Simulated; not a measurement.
# Mo32S64 supercell: relaxing the atoms and single point

Aim: for Mo32S64 supercell, 2 runs in a chain (relaxing the atoms and single point).

Program: an electronic-structure code. Level of theory: DFT PBE, scalar-relativistic, plane waves, PAW. These are calculated values, not measurements.

### 1 The structure to begin with

The structure is hexagonal, space group P6_3/mmc (No. 194). The conventional cell has a = 3.169 Å, b = 3.169 Å, c = 12.324 Å, α = 90.00°, β = 90.00°, γ = 120.00°. Around Mo (site symmetry -6m2) lie 6 S at 2.41 Å. S (site symmetry 3m) is surrounded by 3 Mo at 2.41 Å.

Coordinates:

```
Mo S
1.0
    12.67600    0.00000    0.00000
    -6.33800   10.97774    0.00000
     0.00000    0.00000   12.32400
Mo S
32 64
Direct
  0.08333 0.16667 0.25000
  0.16667 0.08333 0.75000
  0.08333 0.41667 0.25000
  0.16667 0.33333 0.75000
  0.08333 0.66667 0.25000
  0.16667 0.58333 0.75000
  0.08333 0.91667 0.25000
  0.16667 0.83333 0.75000
  0.33333 0.16667 0.25000
  0.41667 0.08333 0.75000
  0.33333 0.41667 0.25000
  0.41667 0.33333 0.75000
  0.33333 0.66667 0.25000
  0.41667 0.58333 0.75000
  0.33333 0.91667 0.25000
  0.41667 0.83333 0.75000
  0.58333 0.16667 0.25000
  0.66667 0.08333 0.75000
  0.58333 0.41667 0.25000
  0.66667 0.33333 0.75000
  0.58333 0.66667 0.25000
  0.66667 0.58333 0.75000
  0.58333 0.91667 0.25000
  0.66667 0.83333 0.75000
  0.83333 0.16667 0.25000
  0.91667 0.08333 0.75000
  0.83333 0.41667 0.25000
  0.91667 0.33333 0.75000
  0.83333 0.66667 0.25000
  0.91667 0.58333 0.75000
  0.83333 0.91667 0.25000
  0.91667 0.83333 0.75000
  0.08333 0.16667 0.62300
  0.16667 0.08333 0.12300
  0.08333 0.16667 0.87700
  0.16667 0.08333 0.37700
  0.08333 0.41667 0.62300
  0.16667 0.33333 0.12300
  0.08333 0.41667 0.87700
  0.16667 0.33333 0.37700
  0.08333 0.66667 0.62300
  0.16667 0.58333 0.12300
  0.08333 0.66667 0.87700
  0.16667 0.58333 0.37700
  0.08333 0.91667 0.62300
  0.16667 0.83333 0.12300
  0.08333 0.91667 0.87700
  0.16667 0.83333 0.37700
  0.33333 0.16667 0.62300
  0.41667 0.08333 0.12300
  0.33333 0.16667 0.87700
  0.41667 0.08333 0.37700
  0.33333 0.41667 0.62300
  0.41667 0.33333 0.12300
  0.33333 0.41667 0.87700
  0.41667 0.33333 0.37700
  0.33333 0.66667 0.62300
  0.41667 0.58333 0.12300
  0.33333 0.66667 0.87700
  0.41667 0.58333 0.37700
  0.33333 0.91667 0.62300
  0.41667 0.83333 0.12300
  0.33333 0.91667 0.87700
  0.41667 0.83333 0.37700
  0.58333 0.16667 0.62300
  0.66667 0.08333 0.12300
  0.58333 0.16667 0.87700
  0.66667 0.08333 0.37700
  0.58333 0.41667 0.62300
  0.66667 0.33333 0.12300
  0.58333 0.41667 0.87700
  0.66667 0.33333 0.37700
  0.58333 0.66667 0.62300
  0.66667 0.58333 0.12300
  0.58333 0.66667 0.87700
  0.66667 0.58333 0.37700
  0.58333 0.91667 0.62300
  0.66667 0.83333 0.12300
  0.58333 0.91667 0.87700
  0.66667 0.83333 0.37700
  0.83333 0.16667 0.62300
  0.91667 0.08333 0.12300
  0.83333 0.16667 0.87700
  0.91667 0.08333 0.37700
  0.83333 0.41667 0.62300
  0.91667 0.33333 0.12300
  0.83333 0.41667 0.87700
  0.91667 0.33333 0.37700
  0.83333 0.66667 0.62300
  0.91667 0.58333 0.12300
  0.83333 0.66667 0.87700
  0.91667 0.58333 0.37700
  0.83333 0.91667 0.62300
  0.91667 0.83333 0.12300
  0.83333 0.91667 0.87700
  0.91667 0.83333 0.37700
```

### 2 Relaxing the atoms: Mo32S64 supercell, no spin

File input.yaml:

```yaml
crystal:
  lattice:
    - [12.676, 0.0, 0.0]
    - [-6.338, 10.97773802, 0.0]
    - [0.0, 0.0, 12.324]
  atoms:
    - { symbol: Mo, position: [0.083333333, 0.166666667, 0.25] }
    - { symbol: Mo, position: [0.166666667, 0.083333333, 0.75] }
    - { symbol: Mo, position: [0.083333333, 0.416666667, 0.25] }
    - { symbol: Mo, position: [0.166666667, 0.333333333, 0.75] }
    - { symbol: Mo, position: [0.083333333, 0.666666667, 0.25] }
    - { symbol: Mo, position: [0.166666667, 0.583333333, 0.75] }
    - { symbol: Mo, position: [0.083333333, 0.916666667, 0.25] }
    - { symbol: Mo, position: [0.166666667, 0.833333333, 0.75] }
    - { symbol: Mo, position: [0.333333333, 0.166666667, 0.25] }
    - { symbol: Mo, position: [0.416666667, 0.083333333, 0.75] }
    - { symbol: Mo, position: [0.333333333, 0.416666667, 0.25] }
    - { symbol: Mo, position: [0.416666667, 0.333333333, 0.75] }
    - { symbol: Mo, position: [0.333333333, 0.666666667, 0.25] }
    - { symbol: Mo, position: [0.416666667, 0.583333333, 0.75] }
    - { symbol: Mo, position: [0.333333333, 0.916666667, 0.25] }
    - { symbol: Mo, position: [0.416666667, 0.833333333, 0.75] }
    - { symbol: Mo, position: [0.583333333, 0.166666667, 0.25] }
    - { symbol: Mo, position: [0.666666667, 0.083333333, 0.75] }
    - { symbol: Mo, position: [0.583333333, 0.416666667, 0.25] }
    - { symbol: Mo, position: [0.666666667, 0.333333333, 0.75] }
    - { symbol: Mo, position: [0.583333333, 0.666666667, 0.25] }
    - { symbol: Mo, position: [0.666666667, 0.583333333, 0.75] }
    - { symbol: Mo, position: [0.583333333, 0.916666667, 0.25] }
    - { symbol: Mo, position: [0.666666667, 0.833333333, 0.75] }
    - { symbol: Mo, position: [0.833333333, 0.166666667, 0.25] }
    - { symbol: Mo, position: [0.916666667, 0.083333333, 0.75] }
    - { symbol: Mo, position: [0.833333333, 0.416666667, 0.25] }
    - { symbol: Mo, position: [0.916666667, 0.333333333, 0.75] }
    - { symbol: Mo, position: [0.833333333, 0.666666667, 0.25] }
    - { symbol: Mo, position: [0.916666667, 0.583333333, 0.75] }
    - { symbol: Mo, position: [0.833333333, 0.916666667, 0.25] }
    - { symbol: Mo, position: [0.916666667, 0.833333333, 0.75] }
    - { symbol: S, position: [0.083333333, 0.166666667, 0.623] }
    - { symbol: S, position: [0.166666667, 0.083333333, 0.123] }
    - { symbol: S, position: [0.083333333, 0.166666667, 0.877] }
    - { symbol: S, position: [0.166666667, 0.083333333, 0.377] }
    - { symbol: S, position: [0.083333333, 0.416666667, 0.623] }
    - { symbol: S, position: [0.166666667, 0.333333333, 0.123] }
    - { symbol: S, position: [0.083333333, 0.416666667, 0.877] }
    - { symbol: S, position: [0.166666667, 0.333333333, 0.377] }
    - { symbol: S, position: [0.083333333, 0.666666667, 0.623] }
    - { symbol: S, position: [0.166666667, 0.583333333, 0.123] }
    - { symbol: S, position: [0.083333333, 0.666666667, 0.877] }
    - { symbol: S, position: [0.166666667, 0.583333333, 0.377] }
    - { symbol: S, position: [0.083333333, 0.916666667, 0.623] }
    - { symbol: S, position: [0.166666667, 0.833333333, 0.123] }
    - { symbol: S, position: [0.083333333, 0.916666667, 0.877] }
    - { symbol: S, position: [0.166666667, 0.833333333, 0.377] }
    - { symbol: S, position: [0.333333333, 0.166666667, 0.623] }
    - { symbol: S, position: [0.416666667, 0.083333333, 0.123] }
    - { symbol: S, position: [0.333333333, 0.166666667, 0.877] }
    - { symbol: S, position: [0.416666667, 0.083333333, 0.377] }
    - { symbol: S, position: [0.333333333, 0.416666667, 0.623] }
    - { symbol: S, position: [0.416666667, 0.333333333, 0.123] }
    - { symbol: S, position: [0.333333333, 0.416666667, 0.877] }
    - { symbol: S, position: [0.416666667, 0.333333333, 0.377] }
    - { symbol: S, position: [0.333333333, 0.666666667, 0.623] }
    - { symbol: S, position: [0.416666667, 0.583333333, 0.123] }
    - { symbol: S, position: [0.333333333, 0.666666667, 0.877] }
    - { symbol: S, position: [0.416666667, 0.583333333, 0.377] }
    - { symbol: S, position: [0.333333333, 0.916666667, 0.623] }
    - { symbol: S, position: [0.416666667, 0.833333333, 0.123] }
    - { symbol: S, position: [0.333333333, 0.916666667, 0.877] }
    - { symbol: S, position: [0.416666667, 0.833333333, 0.377] }
    - { symbol: S, position: [0.583333333, 0.166666667, 0.623] }
    - { symbol: S, position: [0.666666667, 0.083333333, 0.123] }
    - { symbol: S, position: [0.583333333, 0.166666667, 0.877] }
    - { symbol: S, position: [0.666666667, 0.083333333, 0.377] }
    - { symbol: S, position: [0.583333333, 0.416666667, 0.623] }
    - { symbol: S, position: [0.666666667, 0.333333333, 0.123] }
    - { symbol: S, position: [0.583333333, 0.416666667, 0.877] }
    - { symbol: S, position: [0.666666667, 0.333333333, 0.377] }
    - { symbol: S, position: [0.583333333, 0.666666667, 0.623] }
    - { symbol: S, position: [0.666666667, 0.583333333, 0.123] }
    - { symbol: S, position: [0.583333333, 0.666666667, 0.877] }
    - { symbol: S, position: [0.666666667, 0.583333333, 0.377] }
    - { symbol: S, position: [0.583333333, 0.916666667, 0.623] }
    - { symbol: S, position: [0.666666667, 0.833333333, 0.123] }
    - { symbol: S, position: [0.583333333, 0.916666667, 0.877] }
    - { symbol: S, position: [0.666666667, 0.833333333, 0.377] }
    - { symbol: S, position: [0.833333333, 0.166666667, 0.623] }
    - { symbol: S, position: [0.916666667, 0.083333333, 0.123] }
    - { symbol: S, position: [0.833333333, 0.166666667, 0.877] }
    - { symbol: S, position: [0.916666667, 0.083333333, 0.377] }
    - { symbol: S, position: [0.833333333, 0.416666667, 0.623] }
    - { symbol: S, position: [0.916666667, 0.333333333, 0.123] }
    - { symbol: S, position: [0.833333333, 0.416666667, 0.877] }
    - { symbol: S, position: [0.916666667, 0.333333333, 0.377] }
    - { symbol: S, position: [0.833333333, 0.666666667, 0.623] }
    - { symbol: S, position: [0.916666667, 0.583333333, 0.123] }
    - { symbol: S, position: [0.833333333, 0.666666667, 0.877] }
    - { symbol: S, position: [0.916666667, 0.583333333, 0.377] }
    - { symbol: S, position: [0.833333333, 0.916666667, 0.623] }
    - { symbol: S, position: [0.916666667, 0.833333333, 0.123] }
    - { symbol: S, position: [0.833333333, 0.916666667, 0.877] }
    - { symbol: S, position: [0.916666667, 0.833333333, 0.377] }
scf:
  occupations: { method: fixed }
output:
  forces: true
  stress: false
  eigenvalues: true
kpoints:
  mp_grid: { grid: [2, 2, 1] }
relax:
  f_tol: 0.02
  max_steps: 60
```

The run is started by

```sh
$ dft run input.yaml --threads 8 --pin off --max-ram 49152MiB --backend cpu --events-out ev --progress --plain --runs-dir out
```

What it wrote, cut to the lines that bear on the results:

```text
Warning: RAYON_NUM_THREADS=8 ignored (pool sized by the plan → 8); use --threads N
[...]
Pseudopotentials: kind: paw
Pseudopotential: Mo, paw, valence charge 14, recommended cutoff 420 eV (normal), Mo.paw
Pseudopotential: S, paw, valence charge 6, recommended cutoff 420 eV (normal), S.paw
Functional definition: PBE
[...]
Crystal: 96 atoms, lattice volume = 1714.932 Å³
Basis set: ecut = 420 eV, 33521 PW (Γ), exchange–correlation on 180×180×180 points (8 copies of the dense FFT grid, shifted against one another)
Bands: 512, of which v1, the nominal top of the filled ones, is band 416 counted from 1 (415 counted from 0)
Symmetry: 384 space group operations
Space group: P63/mmc (ITA 194), of the structure as read, at distance tolerance 1.2e-4 Å
k-points: 2 of 4
[...]
SCF iter   1: F=—  HF=-216407.961757 eV  |F-HF|=—  |Δ(HF+E_count)|=         —  Δρ=5.44e-3  dr2=1.21e-1  ethr=1.77e-3  ⟨swp⟩=5.0  Hψ=3207  notcnv=0  defer=174
[...]
relax step   1: F+E_penalty+E_count = -216408.18373986 eV  Δ(F+E_penalty+E_count) = +0.000e0 eV  max|allowed force component| = 8.752e-2 eV/Å  Δτ_max = 0.0000 Å  (6 SCF iters, dr2 threshold 1.00e-5 eV, accepted)
[...]
relax step   2: F+E_penalty+E_count = -216408.19320568 eV  Δ(F+E_penalty+E_count) = -9.466e-3 eV  max|allowed force component| = 4.375e-2 eV/Å  Δτ_max = 0.0067 Å  (6 SCF iters, dr2 threshold 4.79e-7 eV, accepted)
[...]
    - { symbol: S, position: [0.6666666666666665, 0.8333333333333333, 0.12336413410754181] }
    - { symbol: S, position: [0.5833333333333333, 0.9166666666666665, 0.8766358658924581] }
    - { symbol: S, position: [0.6666666666666665, 0.8333333333333333, 0.37663586589245823] }
    - { symbol: S, position: [0.8333333333333334, 0.1666666666666666, 0.6233641341075417] }
    - { symbol: S, position: [0.9166666666666666, 0.08333333333333334, 0.12336413410754181] }
    - { symbol: S, position: [0.8333333333333334, 0.1666666666666666, 0.8766358658924581] }
    - { symbol: S, position: [0.9166666666666666, 0.08333333333333334, 0.37663586589245823] }
    - { symbol: S, position: [0.8333333333333334, 0.4166666666666665, 0.6233641341075417] }
    - { symbol: S, position: [0.9166666666666665, 0.3333333333333333, 0.12336413410754181] }
    - { symbol: S, position: [0.8333333333333334, 0.4166666666666665, 0.8766358658924581] }
    - { symbol: S, position: [0.9166666666666665, 0.3333333333333333, 0.37663586589245823] }
    - { symbol: S, position: [0.8333333333333334, 0.6666666666666665, 0.6233641341075417] }
    - { symbol: S, position: [0.9166666666666666, 0.5833333333333333, 0.12336413410754181] }
    - { symbol: S, position: [0.8333333333333334, 0.6666666666666665, 0.8766358658924581] }
    - { symbol: S, position: [0.9166666666666666, 0.5833333333333333, 0.37663586589245823] }
    - { symbol: S, position: [0.8333333333333334, 0.9166666666666665, 0.6233641341075417] }
    - { symbol: S, position: [0.9166666666666665, 0.8333333333333333, 0.12336413410754181] }
    - { symbol: S, position: [0.8333333333333334, 0.9166666666666665, 0.8766358658924581] }
    - { symbol: S, position: [0.9166666666666665, 0.8333333333333333, 0.37663586589245823] }
```

Run time: 1.8 min. Hardware: 8 threads of Arm Neoverse V1, shared host; peak memory 7.6 GiB.

Relaxation path:

```csv
step,E - E(step 1) (eV/cell),largest force component (eV/Å)
1,0.0000,0.0875
2,-0.0095,0.0438
3,-0.0126,0.0001
```

Step 1 is the start.

### 3 Single point

It takes the final geometry of step 2.

File input.yaml:

```yaml
crystal:
  lattice:
    - [12.6760000009, 0.0, 0.0]
    - [-6.3380000005, 10.9777380192, 0.0]
    - [0.0, 0.0, 12.324]
  atoms:
    - { symbol: Mo, position: [0.0833333333, 0.1666666667, 0.25] }
    - { symbol: Mo, position: [0.1666666667, 0.0833333333, 0.75] }
    - { symbol: Mo, position: [0.0833333333, 0.4166666667, 0.25] }
    - { symbol: Mo, position: [0.1666666667, 0.3333333333, 0.75] }
    - { symbol: Mo, position: [0.0833333333, 0.6666666667, 0.25] }
    - { symbol: Mo, position: [0.1666666667, 0.5833333333, 0.75] }
    - { symbol: Mo, position: [0.0833333333, 0.9166666667, 0.25] }
    - { symbol: Mo, position: [0.1666666667, 0.8333333333, 0.75] }
    - { symbol: Mo, position: [0.3333333333, 0.1666666667, 0.25] }
    - { symbol: Mo, position: [0.4166666667, 0.0833333333, 0.75] }
    - { symbol: Mo, position: [0.3333333333, 0.4166666667, 0.25] }
    - { symbol: Mo, position: [0.4166666667, 0.3333333333, 0.75] }
    - { symbol: Mo, position: [0.3333333333, 0.6666666667, 0.25] }
    - { symbol: Mo, position: [0.4166666667, 0.5833333333, 0.75] }
    - { symbol: Mo, position: [0.3333333333, 0.9166666667, 0.25] }
    - { symbol: Mo, position: [0.4166666667, 0.8333333333, 0.75] }
    - { symbol: Mo, position: [0.5833333333, 0.1666666667, 0.25] }
    - { symbol: Mo, position: [0.6666666667, 0.0833333333, 0.75] }
    - { symbol: Mo, position: [0.5833333333, 0.4166666667, 0.25] }
    - { symbol: Mo, position: [0.6666666667, 0.3333333333, 0.75] }
    - { symbol: Mo, position: [0.5833333333, 0.6666666667, 0.25] }
    - { symbol: Mo, position: [0.6666666667, 0.5833333333, 0.75] }
    - { symbol: Mo, position: [0.5833333333, 0.9166666667, 0.25] }
    - { symbol: Mo, position: [0.6666666667, 0.8333333333, 0.75] }
    - { symbol: Mo, position: [0.8333333333, 0.1666666667, 0.25] }
    - { symbol: Mo, position: [0.9166666667, 0.0833333333, 0.75] }
    - { symbol: Mo, position: [0.8333333333, 0.4166666667, 0.25] }
    - { symbol: Mo, position: [0.9166666667, 0.3333333333, 0.75] }
    - { symbol: Mo, position: [0.8333333333, 0.6666666667, 0.25] }
    - { symbol: Mo, position: [0.9166666667, 0.5833333333, 0.75] }
    - { symbol: Mo, position: [0.8333333333, 0.9166666667, 0.25] }
    - { symbol: Mo, position: [0.9166666667, 0.8333333333, 0.75] }
    - { symbol: S, position: [0.0833333333, 0.1666666667, 0.6233641341] }
    - { symbol: S, position: [0.1666666667, 0.0833333333, 0.1233641341] }
    - { symbol: S, position: [0.0833333333, 0.1666666667, 0.8766358659] }
    - { symbol: S, position: [0.1666666667, 0.0833333333, 0.3766358659] }
    - { symbol: S, position: [0.0833333333, 0.4166666667, 0.6233641341] }
    - { symbol: S, position: [0.1666666667, 0.3333333333, 0.1233641341] }
    - { symbol: S, position: [0.0833333333, 0.4166666667, 0.8766358659] }
    - { symbol: S, position: [0.1666666667, 0.3333333333, 0.3766358659] }
    - { symbol: S, position: [0.0833333333, 0.6666666667, 0.6233641341] }
    - { symbol: S, position: [0.1666666667, 0.5833333333, 0.1233641341] }
    - { symbol: S, position: [0.0833333333, 0.6666666667, 0.8766358659] }
    - { symbol: S, position: [0.1666666667, 0.5833333333, 0.3766358659] }
    - { symbol: S, position: [0.0833333333, 0.9166666667, 0.6233641341] }
    - { symbol: S, position: [0.1666666667, 0.8333333333, 0.1233641341] }
    - { symbol: S, position: [0.0833333333, 0.9166666667, 0.8766358659] }
    - { symbol: S, position: [0.1666666667, 0.8333333333, 0.3766358659] }
    - { symbol: S, position: [0.3333333333, 0.1666666667, 0.6233641341] }
    - { symbol: S, position: [0.4166666667, 0.0833333333, 0.1233641341] }
    - { symbol: S, position: [0.3333333333, 0.1666666667, 0.8766358659] }
    - { symbol: S, position: [0.4166666667, 0.0833333333, 0.3766358659] }
    - { symbol: S, position: [0.3333333333, 0.4166666667, 0.6233641341] }
    - { symbol: S, position: [0.4166666667, 0.3333333333, 0.1233641341] }
    - { symbol: S, position: [0.3333333333, 0.4166666667, 0.8766358659] }
    - { symbol: S, position: [0.4166666667, 0.3333333333, 0.3766358659] }
    - { symbol: S, position: [0.3333333333, 0.6666666667, 0.6233641341] }
    - { symbol: S, position: [0.4166666667, 0.5833333333, 0.1233641341] }
    - { symbol: S, position: [0.3333333333, 0.6666666667, 0.8766358659] }
    - { symbol: S, position: [0.4166666667, 0.5833333333, 0.3766358659] }
    - { symbol: S, position: [0.3333333333, 0.9166666667, 0.6233641341] }
    - { symbol: S, position: [0.4166666667, 0.8333333333, 0.1233641341] }
    - { symbol: S, position: [0.3333333333, 0.9166666667, 0.8766358659] }
    - { symbol: S, position: [0.4166666667, 0.8333333333, 0.3766358659] }
    - { symbol: S, position: [0.5833333333, 0.1666666667, 0.6233641341] }
    - { symbol: S, position: [0.6666666667, 0.0833333333, 0.1233641341] }
    - { symbol: S, position: [0.5833333333, 0.1666666667, 0.8766358659] }
    - { symbol: S, position: [0.6666666667, 0.0833333333, 0.3766358659] }
    - { symbol: S, position: [0.5833333333, 0.4166666667, 0.6233641341] }
    - { symbol: S, position: [0.6666666667, 0.3333333333, 0.1233641341] }
    - { symbol: S, position: [0.5833333333, 0.4166666667, 0.8766358659] }
    - { symbol: S, position: [0.6666666667, 0.3333333333, 0.3766358659] }
    - { symbol: S, position: [0.5833333333, 0.6666666667, 0.6233641341] }
    - { symbol: S, position: [0.6666666667, 0.5833333333, 0.1233641341] }
    - { symbol: S, position: [0.5833333333, 0.6666666667, 0.8766358659] }
    - { symbol: S, position: [0.6666666667, 0.5833333333, 0.3766358659] }
    - { symbol: S, position: [0.5833333333, 0.9166666667, 0.6233641341] }
    - { symbol: S, position: [0.6666666667, 0.8333333333, 0.1233641341] }
    - { symbol: S, position: [0.5833333333, 0.9166666667, 0.8766358659] }
    - { symbol: S, position: [0.6666666667, 0.8333333333, 0.3766358659] }
    - { symbol: S, position: [0.8333333333, 0.1666666667, 0.6233641341] }
    - { symbol: S, position: [0.9166666667, 0.0833333333, 0.1233641341] }
    - { symbol: S, position: [0.8333333333, 0.1666666667, 0.8766358659] }
    - { symbol: S, position: [0.9166666667, 0.0833333333, 0.3766358659] }
    - { symbol: S, position: [0.8333333333, 0.4166666667, 0.6233641341] }
    - { symbol: S, position: [0.9166666667, 0.3333333333, 0.1233641341] }
    - { symbol: S, position: [0.8333333333, 0.4166666667, 0.8766358659] }
    - { symbol: S, position: [0.9166666667, 0.3333333333, 0.3766358659] }
    - { symbol: S, position: [0.8333333333, 0.6666666667, 0.6233641341] }
    - { symbol: S, position: [0.9166666667, 0.5833333333, 0.1233641341] }
    - { symbol: S, position: [0.8333333333, 0.6666666667, 0.8766358659] }
    - { symbol: S, position: [0.9166666667, 0.5833333333, 0.3766358659] }
    - { symbol: S, position: [0.8333333333, 0.9166666667, 0.6233641341] }
    - { symbol: S, position: [0.9166666667, 0.8333333333, 0.1233641341] }
    - { symbol: S, position: [0.8333333333, 0.9166666667, 0.8766358659] }
    - { symbol: S, position: [0.9166666667, 0.8333333333, 0.3766358659] }
scf:
  occupations: { method: fixed }
output:
  forces: false
  stress: false
  eigenvalues: true
  eigenstates:
    kpoints: [[0, 0, 0], [0.3333333333333, 0.3333333333333, 0]]
    e_range: [-3, 4]
kpoints:
  mp_grid: { grid: [2, 2, 1] }
```

The run is started by

```sh
$ dft run input.yaml --threads 8 --pin off --max-ram 49152MiB --backend cpu --events-out ev --progress --plain --runs-dir out
```

What it wrote, cut to the lines that bear on the results:

```text
Warning: RAYON_NUM_THREADS=8 ignored (pool sized by the plan → 8); use --threads N
[...]
[... 4 set-up lines as earlier in the session ...]
[...]
Crystal: 96 atoms, lattice volume = 1714.932 Å³
Basis set: ecut = 420 eV, 33521 PW (Γ)
Bands: 512, of which v1, the nominal top of the filled ones, is band 416 counted from 1 (415 counted from 0)
[... 2 set-up lines as earlier in the session ...]
k-points: 2 of 4
[...]
SCF iter   1: F=—  HF=-216407.978752 eV  |F-HF|=—  |Δ(HF+E_count)|=         —  Δρ=5.45e-3  dr2=1.19e-1  ethr=1.77e-3  ⟨swp⟩=5.0  Hψ=3289  notcnv=0  defer=174
[...]
SCF iter   8: F=-216408.196823 eV  HF=-216408.196823 eV  |F-HF|=7.95e-9  |Δ(HF+E_count)|=   1.45e-7  Δρ=6.35e-7  dr2=1.78e-8  ethr=1.20e-11  ⟨swp⟩=10.5  Hψ=4431  notcnv=0
[...]
NSCF: frozen V_eff on 2 k-points
SCF converged after 8 iterations
Free energy (F): -216408.196823 eV
[...]
E sigma→0 (E₀):  -216408.196823 eV
Fermi energy:    10.910950 eV
[...]
--- Band table (eV) ---
[...]
```

It took 91 s on 8 threads of Arm Neoverse V1, shared host; peak memory 8.5 GiB.

### 4 The runs side by side

```
step  energy above the lowest (eV)  gap on the mesh (eV)     time
   2                         0.001                  0.98  1.8 min
   3                         0.000                  0.98     91 s
```

In words: The values hold for the settings typed; their convergence was not tested in this session.
